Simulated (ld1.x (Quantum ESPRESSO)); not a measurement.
**A TM potential for oxygen, from input to tests**

Aim: build the potential from the settings below, then test how well it stands in for the atom: other configurations, scattering, ghost states and the plane-wave cutoff that it needs.

Program: ld1.x (Quantum ESPRESSO) 7.5. Reference atom: LDA (PW92), scalar-relativistic, spherical and spin-unpolarised. All values are calculated.

## 1. The design

The settings as typed:

* element: oxygen (O, Z = 8)
* type: norm-conserving Troullier–Martins (Kleinman–Bylander form)
* frozen core: [He]
* valence charge: 6
* reference configuration: 2s2 2p4
* partial waves: 2s (bound): rc 0.90 bohr; 2p (bound): rc 2.15 bohr; 3d channel at 0.25 Ry: rc 1.90 bohr
* local potential: the d channel
* core correction: not asked for

## 2. Generating the potential

The input, O.in:

```
 &input
   title='O', zed=8., rel=1, dft='PW', iswitch=3,
   config='[He] 2s2 2p4 3d-2',
   nld=3, rlderiv=2.35, eminld=-4.0, emaxld=5.0, deld=0.02
 /
 &inputp
   pseudotype=2, tm=.true., lloc=2,
   nlcc=.false.,
   file_pseudopw='O.UPF', file_wfcaegen='ae.wfc', file_wfcncgen='nc.wfc', file_beta='beta', file_chi='chi'
 /
3
2S  1  0   2.00   0.00  0.90  0.90  0.0
2P  2  1   4.00   0.00  2.15  2.15  0.0
3D  3  2  -2.00   0.25  1.90  1.90  0.0
 &test
   configts(1)='2s2 2p4'
 /
```

On the command line:

```
$ ld1.x < O.in > O.out
```

What the program wrote to O.out (without the banner and most projector matrices):

```text
     Program LD1 v.7.5
     --------------------------- All-electron run ----------------------------

     O
     scalar relativistic calculation

     atomic number is  8.00
     dft =PW   lsd =0 sic =0 latt =0  beta=0.20 tr2=1.0E-14
     Exchange-correlation= PW
                           (   1   4   0   0   0   0   0)
     mesh =1095 r(mesh) =  99.04343 a.u. xmin = -7.00 dx = 0.01250
     1 Ry =  13.60569312 eV, c = 137.03599908

     n l     nl                  e(Ry)          e(Ha)          e(eV)
     1 0     1S 1( 2.00)       -37.5480       -18.7740      -510.8670
     2 0     2S 1( 2.00)        -1.7458        -0.8729       -23.7535
     2 1     2P 1( 4.00)        -0.6760        -0.3380        -9.1976

     final scf error:  1.3E-15 reached in  28 iterations

     Etot =    -149.052510 Ry,     -74.526255 Ha,   -2027.962713 eV

     Ekin =     148.546932 Ry,      74.273466 Ha,    2021.083973 eV
     Encl =    -354.760019 Ry,    -177.380009 Ha,   -4826.755947 eV
     Eh   =      72.705171 Ry,      36.352585 Ha,     989.204239 eV
     Exc  =     -15.544594 Ry,      -7.772297 Ha,    -211.494978 eV

     normalization and overlap integrals

     s(1S/1S) =  1.000000  <r> =   0.2007  <r2> =    0.0544  r(max) =   0.1298
     s(2S/2S) =  1.000000  <r> =   1.1472  <r2> =    1.6041  r(max) =   0.8786
     s(2P/2P) =  1.000000  <r> =   1.2642  <r2> =    2.1308  r(max) =   0.8151

     ------------------------ End of All-electron run ------------------------

     --------------------- Generating NC pseudopotential ---------------------

      Generating local pot.: lloc=2, matching radius rcloc =   1.9000

      Wfc   2S  rcut= 0.901  Using Troullier-Martins method

      Wfc   2P  rcut= 2.161  Using Troullier-Martins method

     ------------------- End of pseudopotential generation -------------------

     [... the all-electron block is printed once more ...]


     Computing logarithmic derivative in   2.34393
     Computing logarithmic derivative in   2.34393
     Computing the partial wave expansion
     R is outside the sphere for l=    0 j= 0.00
     R is outside the sphere for l=    1 j= 0.00
       no projector for channel:   2

     ---------------------- Testing the pseudopotential ----------------------

     O
     scalar relativistic calculation

     atomic number is  8.00   valence charge is  6.00
     dft =PW   lsd =0 sic =0 latt =0  beta=0.20 tr2=1.0E-14
     mesh =1095 r(mesh) =  99.04343 xmin = -7.00 dx = 0.01250

     n l     nl             e AE (Ry)        e PS (Ry)    De AE-PS (Ry)
     1 0     2S   1( 2.00)       -1.74585       -1.74588        0.00004
     2 1     2P   1( 4.00)       -0.67601       -0.67601        0.00000

     eps = 6.8E-17  iter =  6

     Etot =    -149.052510 Ry,     -74.526255 Ha,   -2027.962713 eV
     Etotps =   -30.500678 Ry,     -15.250339 Ha,    -414.982871 eV

     Ekin =      18.131191 Ry,       9.065595 Ha,     246.687420 eV
     Encl =     -64.484537 Ry,     -32.242268 Ha,    -877.356817 eV
     Ehrt =      26.204269 Ry,      13.102134 Ha,     356.527239 eV
     Ecxc =      -6.119981 Ry,      -3.059990 Ha,     -83.266580 eV
     Epseu=      -4.231621 Ry,      -2.115810 Ha,     -57.574133 eV

     ---------------------- End of pseudopotential test ----------------------
```

Run time: 1 s. Hardware: 1 thread of Neoverse-V1, shared host. (Generation and the later configuration tests together.)

All-electron and pseudo partial waves u(r) = r·R(r), from the program's wave files:

```csv
r (bohr),2s AE,2s PS,2p AE,2p PS
0.108,-0.4215,0.1104,0.1176,0.0329
0.215,-0.2034,0.2302,0.3211,0.1255
0.322,0.1486,0.3700,0.5105,0.2640
0.430,0.4681,0.5336,0.6576,0.4297
0.538,0.7034,0.7043,0.7572,0.5969
0.645,0.8524,0.8458,0.8152,0.7414
0.752,0.9314,0.9302,0.8409,0.8482
0.860,0.9575,0.9575,0.8425,0.9095
0.968,0.9456,0.9456,0.8268,0.9253
1.075,0.9089,0.9089,0.7997,0.9040
1.182,0.8568,0.8568,0.7653,0.8576
1.290,0.7957,0.7957,0.7261,0.7972
1.398,0.7307,0.7307,0.6847,0.7329
1.505,0.6659,0.6659,0.6429,0.6716
1.612,0.6029,0.6029,0.6015,0.6161
1.720,0.5423,0.5423,0.5607,0.5666
1.828,0.4856,0.4856,0.5213,0.5231
1.935,0.4338,0.4338,0.4841,0.4844
2.042,0.3863,0.3863,0.4488,0.4488
2.150,0.3427,0.3427,0.4152,0.4152
2.258,0.3033,0.3033,0.3836,0.3836
2.365,0.2683,0.2683,0.3543,0.3543
2.472,0.2369,0.2369,0.3270,0.3270
2.580,0.2086,0.2086,0.3013,0.3013
2.688,0.1835,0.1835,0.2774,0.2774
2.795,0.1614,0.1614,0.2554,0.2554
```

## 3. Transferability test

The input, O.test.in:

```
 &input
   title='O', zed=8., rel=1, dft='PW', iswitch=2,
   config='[He] 2s2 2p4 3d-2'
 /
 &test
   file_pseudo='O.UPF', nconf=10,
   configts(1)='2s2 2p4',
   configts(2)='2s2 2p3',
   configts(3)='2s2 2p2',
   configts(4)='2s2 2p1',
   configts(5)='2s2 2p4.3',
   configts(6)='2s2 2p3.5',
   configts(7)='2s0 2p6',
   configts(8)='2s1 2p5',
   configts(9)='2s2 2p4', lsdts(9)=1,
   configts(10)='2s2 2p3', lsdts(10)=1
 /
```

On the command line:

```
$ ld1.x < O.test.in > O.test.out
```

O.test.out, the pseudopotential blocks, each with the warnings that came before it:

```text
     ---------------------- Testing the pseudopotential ----------------------

     O
     scalar relativistic calculation

     atomic number is  8.00   valence charge is  6.00
     dft =PW   lsd =0 sic =0 latt =0  beta=0.20 tr2=1.0E-14
     mesh =1095 r(mesh) =  99.04343 xmin = -7.00 dx = 0.01250

     n l     nl             e AE (Ry)        e PS (Ry)    De AE-PS (Ry)
     1 0     2S   1( 2.00)       -1.74585       -1.74588        0.00004
     2 1     2P   1( 4.00)       -0.67601       -0.67601        0.00000

     eps = 3.6E-15  iter =  4

     Etot =    -149.052510 Ry,     -74.526255 Ha,   -2027.962713 eV
     Etotps =   -30.500679 Ry,     -15.250340 Ha,    -414.982882 eV

     Ekin =      18.131190 Ry,       9.065595 Ha,     246.687409 eV
     Encl =     -64.484537 Ry,     -32.242268 Ha,    -877.356817 eV
     Ehrt =      26.204269 Ry,      13.102134 Ha,     356.527239 eV
     Ecxc =      -6.119981 Ry,      -3.059990 Ha,     -83.266580 eV
     Epseu=      -4.231621 Ry,      -2.115810 Ha,     -57.574133 eV

     ---------------------- End of pseudopotential test ----------------------

     ---------------------- Testing the pseudopotential ----------------------

     O
     [...]
     n l     nl             e AE (Ry)        e PS (Ry)    De AE-PS (Ry)
     1 0     2S   1( 2.00)       -2.89585       -2.89471       -0.00115
     2 1     2P   1( 3.00)       -1.80734       -1.78589       -0.02145  !

     eps = 5.1E-16  iter =  7

     Etot =    -147.833561 Ry,     -73.916780 Ha,   -2011.378058 eV
     Etotps =   -29.289263 Ry,     -14.644631 Ha,    -398.500720 eV
     dEtot_ae =       1.218950 Ry
     dEtot_ps =       1.211417 Ry,   Delta E=       0.007533 Ry

     [...]
     ---------------------- End of pseudopotential test ----------------------

     Warning: n=2, l=1 expected 0 nodes, found 1
     ---------------------- Testing the pseudopotential ----------------------

     O
     [...]
     n l     nl             e AE (Ry)        e PS (Ry)    De AE-PS (Ry)
     1 0     2S   1( 2.00)       -4.26460       -4.23447       -0.03012  !
     2 1     2P   1( 2.00)       -3.18663       -3.09137       -0.09526  !

     eps = 5.5E-17  iter =  7

     Etot =    -145.355710 Ry,     -72.677855 Ha,   -1977.665183 eV
     Etotps =   -26.864144 Ry,     -13.432072 Ha,    -365.505294 eV
     dEtot_ae =       3.696800 Ry
     dEtot_ps =       3.636536 Ry,   Delta E=       0.060265 Ry

     [...]
     ---------------------- End of pseudopotential test ----------------------

     ---------------------- Testing the pseudopotential ----------------------

     O
     [...]
     n l     nl             e AE (Ry)        e PS (Ry)    De AE-PS (Ry)
     1 0     2S   1( 2.00)       -5.81439       -5.70967       -0.10471  !
     2 1     2P   1( 1.00)       -4.78075       -4.53366       -0.24710  !

     eps = 1.1E-15  iter =  7

     Etot =    -141.388937 Ry,     -70.694469 Ha,   -1923.694490 eV
     Etotps =   -23.061041 Ry,     -11.530520 Ha,    -313.761441 eV
     dEtot_ae =       7.663573 Ry
     dEtot_ps =       7.439639 Ry,   Delta E=       0.223934 Ry

     [...]
     ---------------------- End of pseudopotential test ----------------------

     ---------------------- Testing the pseudopotential ----------------------

     O
     [...]
     n l     nl             e AE (Ry)        e PS (Ry)    De AE-PS (Ry)
     1 0     2S   1( 2.00)       -1.45412       -1.45220       -0.00192
     2 1     2P   1( 4.30)       -0.39409       -0.39482        0.00073

     eps = 5.8E-15  iter =  7

     Etot =    -149.212254 Ry,     -74.606127 Ha,   -2030.136134 eV
     Etotps =   -30.660582 Ry,     -15.330291 Ha,    -417.158475 eV
     dEtot_ae =      -0.159743 Ry
     dEtot_ps =      -0.159903 Ry,   Delta E=       0.000160 Ry

     [...]
     ---------------------- End of pseudopotential test ----------------------

     ---------------------- Testing the pseudopotential ----------------------

     O
     [...]
     n l     nl             e AE (Ry)        e PS (Ry)    De AE-PS (Ry)
     1 0     2S   1( 2.00)       -2.29006       -2.29171        0.00165
     2 1     2P   1( 3.50)       -1.20771       -1.20169       -0.00602  !

     eps = 2.9E-15  iter =  7

     Etot =    -148.584619 Ry,     -74.292310 Ha,   -2021.596731 eV
     Etotps =   -30.033957 Ry,     -15.016978 Ha,    -408.632802 eV
     dEtot_ae =       0.467891 Ry
     dEtot_ps =       0.466722 Ry,   Delta E=       0.001169 Ry

     [...]
     ---------------------- End of pseudopotential test ----------------------

     ---------------------- Testing the pseudopotential ----------------------

     O
     [...]
     n l     nl             e AE (Ry)        e PS (Ry)    De AE-PS (Ry)
     1 0     2S   1( 0.00)       -1.81156       -1.83339        0.02184  !
     2 1     2P   1( 6.00)       -0.73300       -0.75302        0.02002  !

     eps = 6.3E-15  iter = 10

     Etot =    -146.904108 Ry,     -73.452054 Ha,   -1998.732216 eV
     Etotps =   -28.349985 Ry,     -14.174992 Ha,    -385.721190 eV
     dEtot_ae =       2.148402 Ry
     dEtot_ps =       2.150695 Ry,   Delta E=      -0.002293 Ry

     [...]
     ---------------------- End of pseudopotential test ----------------------

     ---------------------- Testing the pseudopotential ----------------------

     O
     [...]
     n l     nl             e AE (Ry)        e PS (Ry)    De AE-PS (Ry)
     1 0     2S   1( 1.00)       -1.77955       -1.79132        0.01177  !
     2 1     2P   1( 5.00)       -0.70534       -0.71586        0.01052  !

     eps = 6.4E-15  iter =  9

     Etot =    -147.980489 Ry,     -73.990245 Ha,   -2013.377122 eV
     Etotps =   -29.427964 Ry,     -14.713982 Ha,    -400.387851 eV
     dEtot_ae =       1.072021 Ry
     dEtot_ps =       1.072715 Ry,   Delta E=      -0.000694 Ry

     [...]
     ---------------------- End of pseudopotential test ----------------------

     ---------------------- Testing the pseudopotential ----------------------

     O
     [...]
     n l     nl             e AE (Ry)        e PS (Ry)    De AE-PS (Ry)
     1 0     2S   1( 1.00)       -1.83396       -1.84012        0.00616  !
     2 1     2P   1( 3.00)       -0.76115       -0.76234        0.00119
     1 0     2S   2( 1.00)       -1.60666       -1.60055       -0.00611  !
     2 1     2P   2( 1.00)       -0.54438       -0.54567        0.00129

     eps = 7.2E-15  iter = 14

     Etot =    -149.160770 Ry,     -74.580385 Ha,   -2029.435664 eV
     Etotps =   -30.608634 Ry,     -15.304317 Ha,    -416.451677 eV
     dEtot_ae =      -0.108260 Ry
     dEtot_ps =      -0.107954 Ry,   Delta E=      -0.000305 Ry

     [...]
     ---------------------- End of pseudopotential test ----------------------

     ---------------------- Testing the pseudopotential ----------------------

     O
     [...]
     n l     nl             e AE (Ry)        e PS (Ry)    De AE-PS (Ry)
     1 0     2S   1( 1.00)       -3.02861       -3.04051        0.01190  !
     2 1     2P   1( 3.00)       -1.94261       -1.92542       -0.01719  !
     1 0     2S   2( 1.00)       -2.61864       -2.60674       -0.01190  !
     2 1     2P   2( 0.00)       -1.52891       -1.51496       -0.01396  !

     eps = 1.8E-15  iter =  9

     Etot =    -148.139850 Ry,     -74.069925 Ha,   -2015.545345 eV
     Etotps =   -29.591364 Ry,     -14.795682 Ha,    -402.611018 eV
     dEtot_ae =       0.912660 Ry
     dEtot_ps =       0.909315 Ry,   Delta E=       0.003344 Ry

     [...]
     ---------------------- End of pseudopotential test ----------------------
```

The tests as a table, with energies relative to 2s2 2p4. Spin-polarised rows fill open shells by Hund's rule and count from the unpolarised reference. A star marks tests that logged a warning.

| valence configuration | charge | ΔE all-electron (eV) | error AE − PS (meV) |
| --- | --- | --- | --- |
| 2s2 2p3 | +1 | 16.585 | +102 |
| 2s2 2p2 * | +2 | 50.298 | +820 |
| 2s2 2p1 | +3 | 104.268 | +3047 |
| 2s2 2p4.3 | -0.3 | -2.173 | +2.2 |
| 2s2 2p3.5 | +0.5 | 6.366 | +16 |
| 2s0 2p6 | 0 | 29.230 | -31 |
| 2s1 2p5 | 0 | 14.586 | -9.4 |
| 2s2 2p4 (spin-polarised) | 0 | -1.473 | -4.1 |
| 2s2 2p3 (spin-polarised) | +1 | 12.417 | +45 |

## 4. Does it scatter like the atom?

Taken from the files of the generation run. The phase is arctan(r·u′/u) with u = r·R, unwrapped, with energies in Ry. A pole is an energy at which the radial function vanishes at the test radius. The pseudo phase is shifted by a multiple of π to meet the all-electron one at the reference energy. Levels narrower than the energy grid can be missing from the poles. The last column is the largest difference on the grid between −1 and +1 Ry.

| channel | radius (bohr) | reference (Ry) | poles AE | poles PS | window around the reference with phases within 0.05 rad (Ry) | largest difference near zero (rad) |
| --- | --- | --- | --- | --- | --- | --- |
| s | 2.34 | -1.75 | -1.54 | -1.54, 4.87 | below 1.3 | 0.014 |
| p | 2.34 | -0.68 | -0.39 | -0.39 | below 1.1 | 0.025 |
| d | 2.34 | 0.25 | 4.03 | 4.07 | the whole range | 0.000 |

Phases (rad) along the scan:

```csv
E (Ry),p AE,p PS,s AE,s PS
-4.00,1.352,1.352,1.332,1.332
-3.52,1.336,1.336,1.308,1.308
-3.04,1.315,1.315,1.270,1.270
-2.56,1.287,1.288,1.196,1.196
-2.08,1.244,1.245,0.859,0.859
-1.60,1.164,1.166,-1.511,-1.511
-1.12,0.909,0.913,-1.749,-1.749
-0.64,-1.177,-1.177,-1.842,-1.843
-0.16,-1.701,-1.696,-1.929,-1.931
0.32,-1.850,-1.839,-2.048,-2.053
0.80,-1.989,-1.964,-2.259,-2.273
1.28,-2.213,-2.147,-2.721,-2.766
1.76,-2.721,-2.511,-3.549,-3.616
2.24,-3.640,-3.272,-4.122,-4.162
2.72,-4.195,-3.981,-4.377,-4.401
3.20,-4.425,-4.304,-4.506,-4.524
3.68,-4.543,-4.460,-4.585,-4.600
4.16,-4.616,-4.549,-4.639,-4.654
4.64,-4.668,-4.608,-4.681,-4.695
```

## 5. Plane-wave convergence, by spherical Bessel functions

A separate test, outside the generator: the pseudo-atom's Hamiltonian at the reference potential is diagonalised in spherical Bessel functions j_l(qr) that vanish at 20 bohr, with q² up to the cutoff.

All-electron valence levels (Ry): 2s -1.7458, 2p -0.6760. The lowest levels of each channel (Ry) by cutoff; the last column sums, over occupied levels, occupation times the distance from the level at 400 Ry. A positive value at high cutoff is not a bound level.

```csv
cutoff (Ry),s #1,p #1,d #1,f #1,Σ f·Δε (mRy)
8,-1.5619,-0.1235,0.0797,0.1208,2577.6
15,-1.5742,-0.4490,0.0797,0.1208,1251.2
21,-1.6008,-0.5980,0.0797,0.1208,602.3
35,-1.6802,-0.6752,0.0797,0.1208,134.5
45,-1.7163,-0.6757,0.0797,0.1208,60.3
60,-1.7384,-0.6758,0.0797,0.1208,15.6
70,-1.7417,-0.6759,0.0797,0.1208,8.6
80,-1.7423,-0.6760,0.0797,0.1208,7.2
110,-1.7429,-0.6760,0.0797,0.1208,6.0
140,-1.7447,-0.6760,0.0797,0.1208,2.4
160,-1.7454,-0.6760,0.0797,0.1208,1.0
200,-1.7458,-0.6760,0.0797,0.1208,0.2
400,-1.7459,-0.6760,0.0797,0.1208,0.0
```

The sum stays within 10 mRy from 70 Ry and within 1 mRy from 160 Ry. The sum leaves out empty levels, which can need more. Ghost test: no level below the all-electron spectrum of its channel (s, p, d, f tested).

## 6. What came out

| quantity | value |
| --- | --- |
| cutoffs for 10 and 1 mRy, occupied levels | 70 Ry and 160 Ry |
| bound ghosts | none found |
| largest test error (AE − PS), unpolarised tests | +3047 meV, for 2s2 2p1 |
| largest phase difference near zero energy, channels read | 0.025 rad |

**Reading.** The worst unpolarised test, 2s2 2p1, is off by 3047 meV on 104.3 eV; by total energies transferability rates as poor. That test lies far up in energy; among those under 40 eV, nearer to bonding, the largest error is 102 meV. It counts as of middling hardness, with 70 Ry needed at the looser tolerance. The slowest occupied level is 2s: taken alone it needs 160 Ry to come within 1 mRy, against 35 Ry for 2p. It is free of bound ghosts as far as tested. Near zero energy the phases of the channels with partial waves agree within 0.025 rad.
